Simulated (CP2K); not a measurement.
**GFN2-xTB run of BGeH5O− (SMILES [BH2-][O][GeH3])**

What is the energy change on altering one bond length of BGeH5O− at GFN2-xTB? 

The results are computed with CP2K 2026.2.

1 further run of the same task is left out (set aside as unsound or not needed).

### 1 The molecule

BGeH5O− has 8 atoms, charge -1, and is taken as a doublet. SMILES: `[BH2-][O][GeH3]`. The shape comes from GFN2-xTB, which is rough for such elements, and wasn't checked as a minimum.

Bond lengths: B1–O2 1.292 Å, O2–Ge3 1.885 Å, B1–H4 1.204 Å, B1–H5 1.200 Å, Ge3–H7 1.693 Å. Angles: B1–O2–Ge3 139.9°, O2–B1–H4 118.9°, O2–B1–H5 124.8°, O2–Ge3–H7 92.3°, H4–B1–H5 116.2°. A long bond or contact: Ge3–H8 1.970 Å.

### 2 Energy and forces at GFN2-xTB

File run.inp:

```
&GLOBAL
 PROJECT_NAME run
 RUN_TYPE ENERGY_FORCE
 PRINT_LEVEL MEDIUM
&END GLOBAL

&FORCE_EVAL
 METHOD QUICKSTEP
 &DFT
  CHARGE -1
  MULTIPLICITY 2
  SPIN_POLARIZED T
  &QS
   METHOD XTB
   EPS_DEFAULT 1.0E-10
   &XTB
    GFN_TYPE TBLITE
    &TBLITE
     METHOD GFN2
    &END TBLITE
    CHECK_ATOMIC_CHARGES F
   &END XTB
  &END QS
  &POISSON
   PERIODIC NONE
   POISSON_SOLVER ANALYTIC
  &END POISSON
  &SCF
   SCF_GUESS ATOMIC
   EPS_SCF 1.0E-06
   MAX_SCF 150
   ADDED_MOS 8
   &DIAGONALIZATION
    ALGORITHM STANDARD
   &END DIAGONALIZATION
   &MIXING
    METHOD DIRECT_P_MIXING
    ALPHA 0.4
   &END MIXING
   &SMEAR ON
    METHOD FERMI_DIRAC
    ELECTRONIC_TEMPERATURE [K] 300
   &END SMEAR
  &END SCF
  ! extra output
  &PRINT
   &MOMENTS
    PERIODIC F
    REFERENCE COM
    MAX_MOMENT 1
   &END MOMENTS
   &MO ON
    ENERGIES T
    OCCUPATION_NUMBERS T
    NDIGITS 6
    &EACH
     QS_SCF 0
    &END EACH
    ADD_LAST NUMERIC
   &END MO
   &HIRSHFELD OFF
   &END HIRSHFELD
  &END PRINT
 &END DFT
 &SUBSYS
  &CELL
   ABC 10.9 12.2 11.9
   PERIODIC NONE
  &END CELL
  &COORD
   B     -0.766240     0.928160    -1.049690
   O     -0.183740    -0.105190    -0.538520
   Ge     0.448910    -0.727490     1.124710
   H     -1.008620     0.936220    -2.229150
   H     -1.094350     1.904390    -0.434050
   H      1.497560     0.892240     1.663550
   H      1.783450    -1.485440     0.409310
   H     -0.676960    -2.342890     1.053830
  &END COORD
  &TOPOLOGY
   &CENTER_COORDINATES
   &END CENTER_COORDINATES
  &END TOPOLOGY
 &END SUBSYS
 &PRINT
  &FORCES ON
  &END FORCES
 &END PRINT
&END FORCE_EVAL
```

Started as:

```
OMP_NUM_THREADS=1 cp2k.psmp run.inp > run.out
```

What it wrote:

```text
CP2K| version string:                                       CP2K version 2026.2
[...]
 GLOBAL| Method name                                                        CP2K
[...]
 GLOBAL| Run type                                                   ENERGY_FORCE
[...]
                             - Atoms:                                          8
[...]
                             - Spherical basis functions:                     22
[...]
 Number of electrons:                                                         10
[...]
  *** SCF run converged in    16 steps ***
[...]
  Fermi energy:                                                -0.13975940717690
[...]
 TB_DIPOLE| Moment [Debye]         -0.42568571      -0.51007572       1.99354047
 TB_DIPOLE| Derivative [a.u.]       0.00000000       0.00000000       0.00000000
[...]
 ENERGY| Total FORCE_EVAL ( QS ) energy [hartree]            -10.001132449913740
 FORCES| Atomic forces [hartree/bohr]
 FORCES|   Atom     x               y               z               |f|
 FORCES|      1  5.47553815E-04 -5.40392527E-04  9.20885833E-05   7.74802924E-04
 FORCES|      2 -3.99379695E-04  6.54463073E-04 -1.29427532E-03   1.50431867E-03
 FORCES|      3 -4.99844398E-04 -1.85578137E-05  1.41488303E-03   1.50069410E-03
 FORCES|      4 -2.51480194E-04  6.55717223E-05 -2.47963162E-04   3.59204216E-04
 FORCES|      5 -1.68332807E-04  2.01972121E-04  1.74483817E-04   3.15552332E-04
 FORCES|      6  4.39587976E-04  6.05843779E-04  3.23471005E-04   8.15424898E-04
 FORCES|      7  8.80188861E-04 -3.39101223E-04 -5.82697318E-04   1.10871919E-03
 FORCES|      8 -5.48293558E-04 -6.29799131E-04  1.20009364E-04   8.43608332E-04
 FORCES| Sum     2.28766658E-17  3.84891771E-17  3.76760255E-17
 FORCES| Total atomic force                                       5.85170188E-17
[...]
```

Wall time 0.88 s (1 thread of Intel Xeon 6975P-C (Granite Rapids), shared host); peak memory 0.18 GiB.

### 3 The distorted shape

File run.inp:

```
&GLOBAL
  PROJECT_NAME run
  RUN_TYPE ENERGY_FORCE
  PRINT_LEVEL MEDIUM
&END GLOBAL

&FORCE_EVAL
  METHOD Quickstep
  &DFT
    CHARGE -1
    MULTIPLICITY 2
    UNRESTRICTED_KOHN_SHAM T
    ! Quickstep
    &QS
      METHOD XTB
      EPS_DEFAULT 1.0E-10
      &XTB
        GFN_TYPE TBLITE
        &TBLITE
          METHOD GFN2
        &END TBLITE
        CHECK_ATOMIC_CHARGES F
      &END XTB
    &END QS
    &POISSON
      PERIODIC NONE
      POISSON_SOLVER ANALYTIC
    &END POISSON
    &SCF
      SCF_GUESS ATOMIC
      EPS_SCF 1.0E-06
      MAX_SCF 150
      ADDED_MOS 8
      &DIAGONALIZATION
        ALGORITHM STANDARD
      &END DIAGONALIZATION
      &MIXING
        METHOD DIRECT_P_MIXING
        ALPHA 0.4
      &END MIXING
      &SMEAR ON
        METHOD FERMI_DIRAC
        ELECTRONIC_TEMPERATURE [K] 300
      &END SMEAR
    &END SCF
    &PRINT
      &MOMENTS
        PERIODIC F
        REFERENCE COM
        MAX_MOMENT 1
      &END MOMENTS
      &MO ON
        ENERGIES T
        OCCUPATION_NUMBERS T
        NDIGITS 6
        &EACH
          QS_SCF 0
        &END EACH
        ADD_LAST NUMERIC
      &END MO
      &HIRSHFELD OFF
      &END HIRSHFELD
    &END PRINT
  &END DFT
  &SUBSYS
    ! box in angstrom
    &CELL
      ABC 10.8 12.1 11.8
      PERIODIC NONE
    &END CELL
    &COORD
      B     -0.707988     0.824822    -0.998572
      O     -0.183740    -0.105190    -0.538520
      Ge     0.448910    -0.727490     1.124710
      H     -0.950368     0.832882    -2.178032
      H     -1.036098     1.801052    -0.382932
      H      1.497560     0.892240     1.663550
      H      1.783450    -1.485440     0.409310
      H     -0.676960    -2.342890     1.053830
    &END COORD
    &TOPOLOGY
      &CENTER_COORDINATES
      &END CENTER_COORDINATES
    &END TOPOLOGY
  &END SUBSYS
  ! extra output
  &PRINT
    &FORCES ON
    &END FORCES
  &END PRINT
&END FORCE_EVAL
```

Started as:

```
OMP_NUM_THREADS=1 cp2k.psmp run.inp > run.out
```

What it wrote:

```text
CP2K| version string:                                       CP2K version 2026.2
[...]
 GLOBAL| Method name                                                        CP2K
[...]
 GLOBAL| Run type                                                   ENERGY_FORCE
[...]
                             - Atoms:                                          8
[...]
                             - Spherical basis functions:                     22
[...]
 Number of electrons:                                                         10
[...]
  *** SCF run converged in    14 steps ***
[...]
  Fermi energy:                                                -0.14428087204595
[...]
 TB_DIPOLE| Moment [Debye]         -0.06749995      -0.99899934       2.40269213
 TB_DIPOLE| Derivative [a.u.]       0.00000000       0.00000000       0.00000000
[...]
 ENERGY| Total FORCE_EVAL ( QS ) energy [hartree]             -9.979094660609354
 FORCES| Atomic forces [hartree/bohr]
 FORCES|   Atom     x               y               z               |f|
 FORCES|      1 -8.72824888E-02  1.55019349E-01 -7.75804009E-02   1.94082328E-01
 FORCES|      2  9.42826534E-02 -1.67368331E-01  8.25690644E-02   2.09090955E-01
 FORCES|      3  1.55175705E-03 -2.93325424E-03  4.12394359E-03   5.29328264E-03
 FORCES|      4 -4.15761544E-03  4.64942147E-03 -9.08642904E-03   1.10211650E-02
 FORCES|      5 -4.74620692E-03  1.03513294E-02  5.00136140E-04   1.13985366E-02
 FORCES|      6  1.12035634E-04  5.65049239E-05 -1.60458151E-04   2.03694889E-04
 FORCES|      7  2.35991970E-04  8.86261449E-05 -1.79111985E-04   3.09237622E-04
 FORCES|      8  3.87316551E-06  1.36354804E-04 -1.86744124E-04   2.31259598E-04
 FORCES| Sum     5.14996032E-19 -2.71592644E-17 -7.91738636E-17
 FORCES| Total atomic force                                       8.37041908E-17
[...]
```

Wall time 0.86 s (1 thread of Intel Xeon 6975P-C (Granite Rapids), shared host); peak memory 0.19 GiB.

### 4 Results

Level: GFN2-xTB.

| quantity | value |
| --- | --- |
| first shape: total energy | -10.00113 Eh |
| first shape: HOMO energy (highest over α and β) | -4.15 eV |
| first shape: LUMO energy (lowest over α and β) | -3.46 eV |
| first shape: largest force on an atom | 0.077 eV/Å |
| distorted shape: total energy | -9.97909 Eh |
| distorted shape: HOMO energy (highest over α and β) | -4.27 eV |
| distorted shape: LUMO energy (lowest over α and β) | -3.58 eV |
| distorted shape: largest force on an atom | 10.752 eV/Å |
| energy change with the B1–O2 bond shortened from 1.292 to 1.162 Å | 0.600 eV |

What this shows: With the B1–O2 bond shortened from 1.292 to 1.162 Å the energy rises by 0.60 eV (57.9 kJ/mol). 
